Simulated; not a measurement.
# Be2TeBr2: from a guess to a relaxed structure, part 2 of 2

Aim: relax a trial structure of Be2TeBr2 and see where it ends.

DFT PBE, scalar-relativistic, plane waves, PAW. The steps go on from the part before.

## Step 4: Full relaxation

The end of the coarse run is made exact in the group found at a tolerance of 0.06 Å and reduced to its primitive cell.

input.yaml

```yaml
crystal:
  lattice:
    - [4.5570227866, 0.0, 0.0]
    - [-2.2785113933, 3.9464974988, 0.0]
    - [0.0, 0.0, 8.9505696866]
  atoms:
    - { symbol: Be, position: [0.3333333333, 0.6666666667, 0.5] }
    - { symbol: Be, position: [0.6666666667, 0.3333333333, 0.5] }
    - { symbol: Te, position: [0.0, 0.0, 0.5] }
    - { symbol: Br, position: [0.0, 0.0, 0.2011576131] }
    - { symbol: Br, position: [0.0, 0.0, 0.7988423869] }
basis:
  ecutwfc: 420
kpoints:
  mp_grid: { grid: [12, 12, 4] }
hamiltonian:
  xc: pbe
scf:
  occupations: { method: gaussian, width: 0.1 }
output:
  forces: true
  stress: true
  eigenvalues: true
  write_density: true
  write_potential: true
  elf: true
  volumetric_format: npy
relax:
  adjacent_minimum: "off"
  f_tol: 0.01
  max_steps: 80
  cell: { stress_tol: 0.05 }
```

Launch:

```sh
> dft run input.yaml --threads 1 --pin off --max-ram 2048MiB --backend cpu --events-out ev --progress --plain --runs-dir out
```

What it wrote:

```text
Warning: RAYON_NUM_THREADS=1 ignored (pool sized by the plan → 1); use --threads N
Engine: dft, aarch64-unknown-linux-gnu
Pseudopotentials: kind: paw
Pseudopotential: Be, paw, valence charge 2, recommended cutoff 420 eV (normal), Be.paw
Pseudopotential: Te, paw, valence charge 16, recommended cutoff 420 eV (normal), Te.paw
Pseudopotential: Br, paw, valence charge 7, recommended cutoff 420 eV (normal), Br.paw
Functional definition: PBE
  parameter kappa = 0.804
  parameter beta = 0.06672455060314922
  exchange = pbe_x(kappa = kappa, mu = beta*pi^2/3)
  correlation = pbe_c(beta = beta)
Crystal: 5 atoms, lattice volume = 160.970 Å³
Basis set: ecut = 420 eV, 3143 PW (Γ), exchange–correlation on 64×64×120 points (8 copies of the dense FFT grid, shifted against one another)
Bands: 22, of which v1, the nominal top of the filled ones, is band 17 counted from 1 (16 counted from 0)
Symmetry: 24 space group operations
Space group: P6/mmm (ITA 191), of the structure as read, at distance tolerance 5.4e-5 Å
k-points: 57 of 576
Non-local potential: Be, projectors of the file, l = 0: 2, l = 1: 2, l = 2: 1
Non-local potential: Te, projectors of the file, l = 0: 2, l = 1: 2, l = 2: 2, l = 3: 2
Non-local potential: Br, projectors of the file, l = 0: 2, l = 1: 2, l = 2: 2
PAW form: soft (Blöchl's): semilocal exchange-correlation on the pseudo side does not see the compensation charge
PAW one-centre angular grid: Be, 110 points (default); XC on 64 Gauss nodes
PAW one-centre angular grid: Te, 590 points (default); XC on 64 Gauss nodes
PAW one-centre angular grid: Br, 110 points (default); XC on 64 Gauss nodes
Initial density: superposition of atomic densities (neutral atoms: chi_scale 0, normalization atom), corrected by the library's trained network
Initial wavefunctions: pseudopotential atomic-orbital guess
Functional: x = pbe(κ = 0.804, μ = 0.2195149727645171), c = pbe(β = 0.06672455060314922)
SCF iter   1: F=—  HF=-12729.514979 eV  |F-HF|=—  |Δ(HF+E_count)|=         —  Δρ=4.94e-3  dr2=2.42e-1  ethr=1.77e-3  ⟨swp⟩=10.3  Hψ=8222  notcnv=0
preconditioner: auto → Resta (q_TF=auto, 2.105 Å⁻¹)  ε∞=4.3  [insulator: Δε(μ)=0.231 eV  Ē_g=7.922 eV  σ=0.100 eV  W_gap=0.85  n_scr=22 (ndim 8)  ℏωp=14.3 eV  f_vac=0.152  D(μ)=0.05/eV (n_scr^D=0)  ε∞_Penn≈4.3]
SCF iter   2: F=—  HF=-12729.467043 eV  |F-HF|=—  |Δ(HF+E_count)|=   4.79e-2  Δρ=2.29e-3  dr2=3.35e-2  ethr=7.10e-4  ⟨swp⟩=2.1  Hψ=1906  notcnv=0  defer=4
preconditioner: auto → none  [metal: Δε(μ)=0.115 eV  Ē_g=8.044 eV  σ=0.100 eV  W_gap=0.47  n_scr=22 (ndim 8)  ℏωp=14.3 eV  f_vac=0.151  D(μ)=0.21/eV (n_scr^D=0)]
SCF iter   3: F=—  HF=-12729.459904 eV  |F-HF|=—  |Δ(HF+E_count)|=   7.14e-3  Δρ=5.45e-4  dr2=6.47e-4  ethr=9.86e-5  ⟨swp⟩=2.0  Hψ=1763  notcnv=0  defer=10
SCF iter   4: F=—  HF=-12729.460027 eV  |F-HF|=—  |Δ(HF+E_count)|=   1.23e-4  Δρ=2.14e-4  dr2=1.14e-4  ethr=1.90e-6  ⟨swp⟩=2.9  Hψ=2432  notcnv=0  defer=10
SCF iter   5: F=—  HF=-12729.460045 eV  |F-HF|=—  |Δ(HF+E_count)|=   1.75e-5  Δρ=6.84e-5  dr2=8.64e-6  ethr=3.36e-7  ⟨swp⟩=2.9  Hψ=2194  notcnv=0  defer=10
SCF iter   6: F=—  HF=-12729.460111 eV  |F-HF|=—  |Δ(HF+E_count)|=   6.62e-5  Δρ=1.05e-5  dr2=4.30e-7  ethr=2.54e-8  ⟨swp⟩=2.0  Hψ=1776  notcnv=0  defer=40
SCF iter   7: F=-12729.460111 eV  HF=-12729.460111 eV  |F-HF|=2.16e-8  |Δ(HF+E_count)|=   7.90e-8  Δρ=3.46e-6  dr2=1.77e-8  ethr=2.94e-10  ⟨swp⟩=15.6  Hψ=11000  notcnv=0
SCF 1 converged in 7 iterations: F = -12729.460111 eV  dr2 = 1.77e-8
relax step   1: F+E_penalty+E_count = -12729.46011122 eV  Δ(F+E_penalty+E_count) = +0.000e0 eV  max|allowed force component| = 4.762e-2 eV/Å  Δτ_max = 0.0000 Å  P = -0.321 GPa  Ω = 160.970 Å³  (7 SCF iters, dr2 threshold 1.00e-7 eV, accepted)
Crystal: 5 atoms, lattice volume = 159.193 Å³
Basis set: ecut = 420 eV, 3085 PW (Γ), exchange–correlation on 64×64×120 points (8 copies of the dense FFT grid, shifted against one another)
Initial density: handed on by an earlier stage of this run
Initial wavefunctions: those handed on with the density
iter 1 solved again at ethr=2.17e-5 eV; its pass at ethr=3.10e-3 eV (dr2=7.39e-3 eV) is discarded
SCF iter   1: F=—  HF=-12729.464923 eV  |F-HF|=—  |Δ(HF+E_count)|=         —  Δρ=1.10e-3  dr2=7.42e-3  ethr=2.17e-5  ⟨swp⟩=1.8  Hψ=7618  notcnv=0
preconditioner: auto → none  [metal: Δε(μ)=0.081 eV  Ē_g=8.139 eV  σ=0.100 eV  W_gap=0.43  n_scr=24 (ndim 8)  ℏωp=14.4 eV  f_vac=0.160  D(μ)=0.40/eV (n_scr^D=0)]
SCF iter   2: F=—  HF=-12729.464800 eV  |F-HF|=—  |Δ(HF+E_count)|=   1.23e-4  Δρ=9.47e-4  dr2=7.84e-3  ethr=2.17e-5  ⟨swp⟩=2.1  Hψ=1823  notcnv=0
preconditioner: auto → LDOS  [insulator: Δε(μ)=0.134 eV  Ē_g=8.204 eV  σ=0.100 eV  W_gap=0.55  n_scr=24 (ndim 8)  ℏωp=14.4 eV  f_vac=0.160  D(μ)=0.61/eV (n_scr^D=2)  ε∞_Penn≈4.1  β→1.0]
SCF iter   3: F=—  HF=-12729.463123 eV  |F-HF|=—  |Δ(HF+E_count)|=   1.68e-3  Δρ=2.12e-4  dr2=9.28e-5  ethr=2.17e-5  ⟨swp⟩=2.0  Hψ=1543  notcnv=0
SCF iter   4: F=—  HF=-12729.463165 eV  |F-HF|=—  |Δ(HF+E_count)|=   4.19e-5  Δρ=5.37e-5  dr2=4.42e-6  ethr=2.73e-7  ⟨swp⟩=2.0  Hψ=2110  notcnv=0
SCF iter   5: F=-12729.463167 eV  HF=-12729.463166 eV  |F-HF|=1.33e-7  |Δ(HF+E_count)|=   1.02e-6  Δρ=1.11e-5  dr2=1.51e-7  ethr=1.24e-9  ⟨swp⟩=13.7  Hψ=11417  notcnv=0
SCF 2 converged in 5 iterations: F = -12729.463167 eV  dr2 = 1.51e-7
relax step   2: F+E_penalty+E_count = -12729.46316650 eV  Δ(F+E_penalty+E_count) = -3.055e-3 eV  max|allowed force component| = 2.624e-3 eV/Å  Δτ_max = 0.0162 Å  P = +0.091 GPa  Ω = 159.193 Å³  energy of the carried Pulay correction = +1.560e-4 eV  (5 SCF iters, dr2 threshold 4.22e-7 eV, accepted)
Crystal: 5 atoms, lattice volume = 159.855 Å³
iter 1 solved again at ethr=1.75e-6 eV; its pass at ethr=3.10e-3 eV (dr2=5.96e-4 eV) is discarded
SCF iter   1: F=—  HF=-12729.463411 eV  |F-HF|=—  |Δ(HF+E_count)|=         —  Δρ=2.40e-4  dr2=6.00e-4  ethr=1.75e-6  ⟨swp⟩=2.0  Hψ=7107  notcnv=0
preconditioner: auto → LDOS  [metal: Δε(μ)=0.080 eV  Ē_g=8.175 eV  σ=0.100 eV  W_gap=0.39  n_scr=24 (ndim 8)  ℏωp=14.4 eV  f_vac=0.160  D(μ)=0.51/eV (n_scr^D=2)  β→1.0]
SCF iter   2: F=—  HF=-12729.463497 eV  |F-HF|=—  |Δ(HF+E_count)|=   8.59e-5  Δρ=3.44e-4  dr2=1.07e-3  ethr=1.75e-6  ⟨swp⟩=2.3  Hψ=1792  notcnv=0
SCF iter   3: F=—  HF=-12729.463275 eV  |F-HF|=—  |Δ(HF+E_count)|=   2.22e-4  Δρ=7.82e-5  dr2=5.27e-5  ethr=1.75e-6  ⟨swp⟩=2.0  Hψ=1546  notcnv=0
SCF iter   4: F=—  HF=-12729.463330 eV  |F-HF|=—  |Δ(HF+E_count)|=   5.52e-5  Δρ=9.90e-6  dr2=1.93e-7  ethr=1.55e-7  ⟨swp⟩=2.0  Hψ=1604  notcnv=0
SCF iter   5: F=—  HF=-12729.463330 eV  |F-HF|=—  |Δ(HF+E_count)|=   2.75e-7  Δρ=2.81e-6  dr2=1.47e-8  ethr=7.76e-11  ⟨swp⟩=12.3  Hψ=10358  notcnv=0
SCF iter   6: F=-12729.463330 eV  HF=-12729.463330 eV  |F-HF|=1.34e-9  |Δ(HF+E_count)|=   7.94e-9  Δρ=7.11e-7  dr2=1.84e-9  ethr=4.32e-11  ⟨swp⟩=7.0  Hψ=8427  notcnv=0
SCF 3 converged in 6 iterations: F = -12729.463330 eV  dr2 = 1.84e-9
relax step   3: F+E_penalty+E_count = -12729.46333003 eV  Δ(F+E_penalty+E_count) = -1.635e-4 eV  max|allowed force component| = 3.824e-4 eV/Å  Δτ_max = 0.0034 Å  P = +0.022 GPa  Ω = 159.855 Å³  energy of the carried Pulay correction = +9.768e-5 eV  (6 SCF iters, dr2 threshold 2.64e-8 eV, accepted)
Crystal: 5 atoms, lattice volume = 160.354 Å³
Basis set: ecut = 420 eV, 3097 PW (Γ), exchange–correlation on 64×64×120 points (8 copies of the dense FFT grid, shifted against one another)
iter 1 solved again at ethr=7.72e-7 eV; its pass at ethr=3.10e-3 eV (dr2=2.63e-4 eV) is discarded
SCF iter   1: F=—  HF=-12729.463364 eV  |F-HF|=—  |Δ(HF+E_count)|=         —  Δρ=2.41e-4  dr2=2.69e-4  ethr=7.72e-7  ⟨swp⟩=3.0  Hψ=7586  notcnv=0
preconditioner: auto → LDOS  [metal: Δε(μ)=0.080 eV  Ē_g=8.166 eV  σ=0.100 eV  W_gap=0.41  n_scr=24 (ndim 8)  ℏωp=14.4 eV  f_vac=0.162  D(μ)=0.47/eV (n_scr^D=2)  β→1.0]
SCF iter   2: F=—  HF=-12729.463404 eV  |F-HF|=—  |Δ(HF+E_count)|=   4.03e-5  Δρ=2.18e-4  dr2=4.70e-4  ethr=7.72e-7  ⟨swp⟩=2.3  Hψ=1814  notcnv=0
preconditioner: auto → none  [metal: Δε(μ)=0.080 eV  Ē_g=8.155 eV  σ=0.100 eV  W_gap=0.42  n_scr=24 (ndim 8)  ℏωp=14.4 eV  f_vac=0.162  D(μ)=0.42/eV (n_scr^D=0)  β→0.5]
SCF iter   3: F=—  HF=-12729.463302 eV  |F-HF|=—  |Δ(HF+E_count)|=   1.02e-4  Δρ=5.53e-5  dr2=3.80e-6  ethr=7.72e-7  ⟨swp⟩=2.0  Hψ=1595  notcnv=0
SCF iter   4: F=—  HF=-12729.463374 eV  |F-HF|=—  |Δ(HF+E_count)|=   7.20e-5  Δρ=1.10e-5  dr2=1.18e-7  ethr=1.12e-8  ⟨swp⟩=2.0  Hψ=1930  notcnv=0
SCF iter   5: F=—  HF=-12729.463373 eV  |F-HF|=—  |Δ(HF+E_count)|=   9.47e-7  Δρ=1.91e-6  dr2=4.62e-9  ethr=3.47e-10  ⟨swp⟩=2.0  Hψ=1809  notcnv=0
SCF iter   6: F=—  HF=-12729.463373 eV  |F-HF|=—  |Δ(HF+E_count)|=   5.73e-9  Δρ=5.90e-7  dr2=4.15e-10  ethr=1.36e-11  ⟨swp⟩=2.0  Hψ=1913  notcnv=0
SCF iter   7: F=-12729.463373 eV  HF=-12729.463373 eV  |F-HF|=1.82e-12  |Δ(HF+E_count)|=  3.24e-10  Δρ=1.33e-7  dr2=3.32e-11  ethr=1.00e-12  ⟨swp⟩=7.8  Hψ=6899  notcnv=0
SCF 4 converged in 7 iterations: F = -12729.463373 eV  dr2 = 3.32e-11
relax step   4: F+E_penalty+E_count = -12729.46337278 eV  Δ(F+E_penalty+E_count) = -4.275e-5 eV  max|allowed force component| = 7.652e-4 eV/Å  Δτ_max = 0.0061 Å  P = -0.002 GPa  Ω = 160.354 Å³  energy of the carried Pulay correction = +5.387e-5 eV  (7 SCF iters, accepted)
Crystal: 5 atoms, lattice volume = 160.886 Å³
iter 1 solved again at ethr=8.39e-7 eV; its pass at ethr=3.10e-3 eV (dr2=2.85e-4 eV) is discarded
SCF iter   1: F=—  HF=-12729.463368 eV  |F-HF|=—  |Δ(HF+E_count)|=         —  Δρ=3.24e-4  dr2=2.90e-4  ethr=8.39e-7  ⟨swp⟩=3.0  Hψ=7869  notcnv=0
preconditioner: auto → LDOS  [metal: Δε(μ)=0.080 eV  Ē_g=8.164 eV  σ=0.100 eV  W_gap=0.42  n_scr=24 (ndim 8)  ℏωp=14.3 eV  f_vac=0.163  D(μ)=0.44/eV (n_scr^D=2)  β→1.0]
SCF iter   2: F=—  HF=-12729.463404 eV  |F-HF|=—  |Δ(HF+E_count)|=   3.62e-5  Δρ=2.09e-4  dr2=4.53e-4  ethr=8.39e-7  ⟨swp⟩=2.1  Hψ=1758  notcnv=0
preconditioner: auto → none  [metal: Δε(μ)=0.080 eV  Ē_g=8.154 eV  σ=0.100 eV  W_gap=0.43  n_scr=24 (ndim 8)  ℏωp=14.3 eV  f_vac=0.163  D(μ)=0.40/eV (n_scr^D=0)  β→0.5]
SCF iter   3: F=—  HF=-12729.463307 eV  |F-HF|=—  |Δ(HF+E_count)|=   9.68e-5  Δρ=7.72e-5  dr2=1.73e-5  ethr=8.39e-7  ⟨swp⟩=2.0  Hψ=1595  notcnv=0
SCF iter   4: F=—  HF=-12729.463381 eV  |F-HF|=—  |Δ(HF+E_count)|=   7.39e-5  Δρ=1.63e-5  dr2=3.74e-7  ethr=5.10e-8  ⟨swp⟩=2.0  Hψ=1676  notcnv=0
SCF iter   5: F=—  HF=-12729.463383 eV  |F-HF|=—  |Δ(HF+E_count)|=   1.95e-6  Δρ=3.21e-6  dr2=1.77e-8  ethr=1.10e-9  ⟨swp⟩=2.0  Hψ=1938  notcnv=0
SCF iter   6: F=—  HF=-12729.463383 eV  |F-HF|=—  |Δ(HF+E_count)|=   5.70e-9  Δρ=1.21e-6  dr2=1.67e-9  ethr=5.20e-11  ⟨swp⟩=2.0  Hψ=1870  notcnv=0
SCF iter   7: F=-12729.463383 eV  HF=-12729.463383 eV  |F-HF|=2.00e-11  |Δ(HF+E_count)|=   1.35e-9  Δρ=1.92e-7  dr2=4.98e-11  ethr=1.00e-12  ⟨swp⟩=6.0  Hψ=7575  notcnv=0
SCF 5 converged in 7 iterations: F = -12729.463383 eV  dr2 = 4.98e-11
relax step   5: F+E_penalty+E_count = -12729.46338316 eV  Δ(F+E_penalty+E_count) = -1.038e-5 eV  max|allowed force component| = 2.399e-4 eV/Å  Δτ_max = 0.0087 Å  P = -0.007 GPa  Ω = 160.886 Å³  energy of the carried Pulay correction = +7.263e-6 eV  (7 SCF iters, accepted)
Basis set: ecut = 420 eV, 3097 PW (Γ), exchange–correlation on 64×64×128 points (8 copies of the dense FFT grid, shifted against one another)
Initial wavefunctions: pseudopotential atomic-orbital guess (no wavefunctions were taken with the density)
iter 1 solved again at ethr=6.73e-6 eV; its pass at ethr=3.10e-3 eV (dr2=2.29e-3 eV) is discarded
SCF iter   1: F=—  HF=-12729.463167 eV  |F-HF|=—  |Δ(HF+E_count)|=         —  Δρ=4.79e-5  dr2=1.09e-7  ethr=6.73e-6  ⟨swp⟩=3.0  Hψ=10917  notcnv=0
eigensolver tolerance schedule: the retry pair's looser diagonalisation over-reported the residual by 20907.03 of it (diagonalisation noise at an unbounded share of the residual, at the tolerance the schedule requests for it); recorded, not acted on — ethr = c·dr2/N_el stays at c = 1.0e-1
preconditioner: auto → none  [metal: Δε(μ)=0.080 eV  Ē_g=8.160 eV  σ=0.100 eV  W_gap=0.43  n_scr=24 (ndim 8)  ℏωp=14.3 eV  f_vac=0.163  D(μ)=0.42/eV (n_scr^D=0)]
SCF iter   2: F=—  HF=-12729.463310 eV  |F-HF|=—  |Δ(HF+E_count)|=   1.43e-4  Δρ=2.43e-5  dr2=4.35e-8  ethr=3.22e-10  ⟨swp⟩=4.7  Hψ=3892  notcnv=0
SCF iter   3: F=—  HF=-12729.463376 eV  |F-HF|=—  |Δ(HF+E_count)|=   6.60e-5  Δρ=1.11e-5  dr2=1.50e-8  ethr=1.28e-10  ⟨swp⟩=3.0  Hψ=2034  notcnv=0
SCF iter   4: F=—  HF=-12729.463393 eV  |F-HF|=—  |Δ(HF+E_count)|=   1.63e-5  Δρ=3.53e-6  dr2=1.54e-8  ethr=4.42e-11  ⟨swp⟩=2.9  Hψ=1997  notcnv=0
SCF iter   5: F=—  HF=-12729.463394 eV  |F-HF|=—  |Δ(HF+E_count)|=   1.46e-6  Δρ=1.21e-6  dr2=8.70e-10  ethr=4.42e-11  ⟨swp⟩=2.0  Hψ=1577  notcnv=0
SCF iter   6: F=—  HF=-12729.463394 eV  |F-HF|=—  |Δ(HF+E_count)|=   1.90e-7  Δρ=3.23e-7  dr2=6.83e-11  ethr=2.56e-12  ⟨swp⟩=2.0  Hψ=1703  notcnv=0
SCF iter   7: F=-12729.463394 eV  HF=-12729.463394 eV  |F-HF|=1.13e-10  |Δ(HF+E_count)|=   8.63e-9  Δρ=8.00e-8  dr2=6.05e-12  ethr=1.00e-12  ⟨swp⟩=7.2  Hψ=6291  notcnv=0
SCF 6 converged in 7 iterations: F = -12729.463394 eV  dr2 = 6.05e-12
relax step   6: F+E_penalty+E_count = -12729.46339433 eV  Δ(F+E_penalty+E_count) = -1.117e-5 eV  max|allowed force component| = 2.336e-4 eV/Å  Δτ_max = 0.0000 Å  P = -0.007 GPa  Ω = 160.886 Å³  stress off target by 1.35e-2 GPa  SCF on the basis re-selected at this cell (its energy is not comparable with the rows above)  (7 SCF iters)
basis re-selected at this cell: Δ(F+E_penalty+E_count) = -1.117e-5 eV, ΔP = +0.000 GPa vs the last step (what re-selecting the basis moved, of the pressure what is left beyond the Pulay correction that the steps carried, after the strain that the cell walked since its last selection, with what the two solves' SCF thresholds leave and, on support functions, any second-order correction that the steps lacked; it is no measure of the basis error at this ecutwfc). The dense FFT grid was sized anew with the basis: this SCF ran on 32×32×64 points, the steps before it on 32×32×60, so part of this shift can come from that change (see relax.cell in the input reference). This SCF's stress stands 1.35e-2 GPa from its target on what of the cell is left free (relax.cell.stress_tol is 5.00e-2 GPa) and its largest allowed force component is 2.34e-4 eV/Å (relax.f_tol is 1.00e-2 eV/Å): within both
SCF converged after 7 iterations
Free energy (F): -12729.463394 eV
Harris-Foulkes:  -12729.463394 eV  (|F-HF|=1.13e-10)
Internal energy: -12729.461305 eV  (E = F + TS)
E sigma→0 (E₀):  -12729.462350 eV
Entropy (-TS):   -0.002090 eV (-0.418 meV/atom)
Fermi energy:    2.462964 eV
--- Per-component energies (eV) ---
  E_band       = -438.016105
  E_kinetic    = 476.757179
  E_local      = -3182.771636  (includes V_loc(G=0)·N_el)
  E_nonlocal   = -159.953026
  E_hartree    = 1589.125127
  E_xc         = -686.591507
  E_vxc        = -344.751525  (∫ρ·V_xc dr)
  E_paw        = -9274.600968  (= ΣΔE_a)
  E_vpaw       = -405.547172  (= ΣTr[D̂ρ^β])
  E_aug_tail   = -0.000193  (compensation charges beyond the density's cutoff)
  E_ewald      = -1491.426280
  E_smearing   = -0.002090  (= −TS)
  E_closure    = -0.000000  (closes the sum)
  Σ components = -12729.463394   (vs F -12729.463394, Δ=0.00e0)
--- Forces (eV/Å), atoms counted from 1 ---
  atom   1  Be    -0.00000000    -0.00000000    -0.00000000
  atom   2  Be    -0.00000000     0.00000000     0.00000000
  atom   3  Te     0.00000000     0.00000000     0.00000000
  atom   4  Br     0.00000000    -0.00000000     0.00023365
  atom   5  Br     0.00000000     0.00000000    -0.00023365
  max |Σ_I F_I| component: 1.11e-16 eV/Å
--- Stress (GPa, compression-positive) ---
       -0.013517       0.000000      -0.000000
        0.000000      -0.013517      -0.000000
       -0.000000      -0.000000       0.006648
  P = ⅓ Tr σ = -0.0068 GPa (-0.068 kbar)
--- Band table (eV; the first three rows and the last of 57) ---
  k-point 0: bands = ["-35.9215", "-35.8949", "-35.8949", "-35.8103", "-35.8103", "-12.5879", "-12.0501", "-10.0093", "-2.7977", "-1.4694", "-1.4694", "-0.5374", "0.7382", "0.7382", "1.1164", "1.1164", "1.2385", "1.9316", "1.9316", "2.9802", "5.5270", "6.0877"]
  k-point 1: bands = ["-35.9215", "-35.8950", "-35.8950", "-35.8103", "-35.8103", "-12.5635", "-12.0911", "-9.9797", "-2.9704", "-1.4662", "-1.4662", "-0.2357", "0.6796", "0.6796", "1.1786", "1.1786", "1.3369", "1.9317", "1.9317", "2.7557", "5.5272", "5.8242"]
  k-point 2: bands = ["-35.9215", "-35.8950", "-35.8950", "-35.8103", "-35.8103", "-12.5346", "-12.1361", "-9.9505", "-3.1165", "-1.4630", "-1.4630", "0.0413", "0.6328", "0.6328", "1.2291", "1.2291", "1.5452", "1.9317", "1.9317", "2.4137", "5.5275", "5.6064"]
  k-point 56: bands = ["-35.9211", "-35.8951", "-35.8951", "-35.8095", "-35.8095", "-12.3651", "-12.0553", "-9.5313", "-3.9939", "-3.9939", "-2.7391", "-0.1311", "-0.1311", "0.5608", "0.5608", "0.6686", "4.0196", "4.0530", "4.4791", "4.4791", "4.7797", "4.7797"]
--- Relaxed structure (5 steps of the walk, 5 accepted, 1 SCFs on fresh bases) ---
  F+E_penalty+E_count = -12729.46339433 eV   max|allowed force component| = 2.336e-4 eV/Å   (the final SCF, on the basis selected at the relaxed cell)
  cell:  # Å, volume = 160.8864 Å³
    - [4.531931087531618, 0.0, 0.0]
    - [-2.265965543765809, 3.9247674500028187, 0.0]
    - [0.0, 0.0, 9.045280276967494]
  atoms:
    - { symbol: Be, position: [0.3333333333333333, 0.6666666666666667, 0.5] }
    - { symbol: Be, position: [0.6666666666666667, 0.3333333333333333, 0.5] }
    - { symbol: Te, position: [3.7691040351774855e-34, 3.253399493209579e-35, 0.5] }
    - { symbol: Br, position: [1.000117130558446e-34, -3.944746885516613e-34, 0.20500945415852206] }
    - { symbol: Br, position: [4.9738523310283925e-34, 1.7487022276001488e-34, 0.7949905458414778] }
```

Wall time 92 s (1 thread of Arm Neoverse V1, shared host); peak memory 0.5 GiB.

The steps of the relaxation:

| step | energy from step 1 (eV/cell) | largest force component (eV/Å) | pressure (GPa) | volume (Å³) |
| --- | --- | --- | --- | --- |
| 1 | 0.0000 | 0.0476 | -0.32 | 160.97 |
| 2 | -0.0031 | 0.0026 | 0.09 | 159.19 |
| 3 | -0.0032 | 0.0004 | 0.02 | 159.85 |
| 4 | -0.0033 | 0.0008 | 0.00 | 160.35 |
| 5 | -0.0033 | 0.0002 | -0.01 | 160.89 |
| 6 | -0.0033 | 0.0002 | -0.01 | 160.89 |

Step 1 is the start. Step 6 repeats the geometry before it on a plane-wave basis chosen anew for that cell, so its energy need not be comparable with the rows above.

|  | before | after | change |
| --- | --- | --- | --- |
| a (Å) | 4.557 | 4.532 | -0.6 % |
| b (Å) | 4.557 | 4.532 | -0.6 % |
| c (Å) | 8.951 | 9.045 | +1.1 % |
| volume (Å³/atom) | 32.19 | 32.18 | -0.1 % |
| shortest distance (Å) | 2.631 | 2.617 | -0.6 % |
| space group (0.01 Å) | P6/mmm | P6/mmm | same |

The run keeps the 24 symmetry operations of the start, so it could not have lowered the symmetry.

Density in a lattice plane of the grid's cell (edges 4.53 and 9.05 Å, at 0.000 of the third edge), which holds Te and Br.

Values in e/Å³, 12 rows by 6 columns:
```
 0.37  0.16  0.02  0.00  0.02  0.16
 0.58  0.91  0.09  0.01  0.09  0.91
 0.69  0.86  0.09  0.02  0.09  0.86
 0.53  0.25  0.05  0.03  0.05  0.25
 1.75  0.45  0.13  0.11  0.13  0.45
17.55  1.77  0.26  0.21  0.26  1.77
 1.75  0.45  0.13  0.11  0.13  0.45
 0.53  0.25  0.05  0.03  0.05  0.25
 0.69  0.86  0.09  0.02  0.09  0.86
 0.58  0.91  0.09  0.01  0.09  0.91
 0.37  0.16  0.02  0.00  0.02  0.16
 0.04  0.02  0.01  0.00  0.01  0.02
```
Columns run along the first of these edges and rows up along the second, over one cell in 6 and 12 even steps from the bottom left corner. Atoms in the plane (fractional): Te at (0.00, 0.50), Br at (0.00, 0.21), Br at (0.00, 0.79).

ELF in the same plane.

Ten even steps from ' ' (0.00) to '@' (0.89):
```
====--::          ::--==
@@@@%%##==      ==##%%@@
--##@@@@**..  ..**@@@@##
  ..@@@@##..  ..##@@@@..
..++@@%%++..  ..++%%@@++
%%%%##++::      ::++##%%
**++--..    ..    ..--++
======--::--==--::--====
..::++++++##%%##++++++::
==  ==**##%%%%%%##**==  
..::++++++##%%##++++++::
======--::--==--::--====
**++--..    ..    ..--++
%%%%##++::      ::++##%%
..++@@%%++..  ..++%%@@++
  ..@@@@##..  ..##@@@@..
--##@@@@**..  ..**@@@@##
@@@@%%##==      ==##%%@@
====--::          ::--==
                        
```
Columns run along the first of these edges and rows up along the second, over one cell in 12 and 20 even steps from the bottom left corner. Atoms in the plane (fractional): Te at (0.00, 0.50), Br at (0.00, 0.21), Br at (0.00, 0.79).

Both are smooth fields of the valence electrons: close to the nuclei they are not physical.

The highest ELF values outside the cores: 0.91 beside Br, off the lines to its neighbours, 0.9 Å from Br; 0.81 on the Be–Be line, 1.1 Å from Be; 0.71 on the Be–Te line, 0.9 Å from Be.

## Step 5: Summary of results

The summary covers parts 1 to 2. Changes of volume or cell count from the first structure of part 1.

| quantity | value |
| --- | --- |
| symmetry at the end (tolerance 0.05 Å) | space group P6/mmm (No. 191) |
| conventional cell | a = 4.532 Å, b = 4.532 Å, c = 9.045 Å, α = 90.00°, β = 90.00°, γ = 120.00° |
| volume | 32.18 Å³/atom |
| energy over the elements | +0.48 eV/atom |
| gap on the mesh | none (metal) |

The space group P6/mmm (No. 191) is kept, and the volume per atom grows by 41.0 % from the first guess. With a positive formation energy it can't be a ground state. No finished test with a distortion of lower symmetry is shown, so the end may be a saddle point. The runs treat Te without spin-orbit coupling. Layers here are held mostly by dispersion, which this level lacks, so their spacing and the stiffness across them are unreliable there.
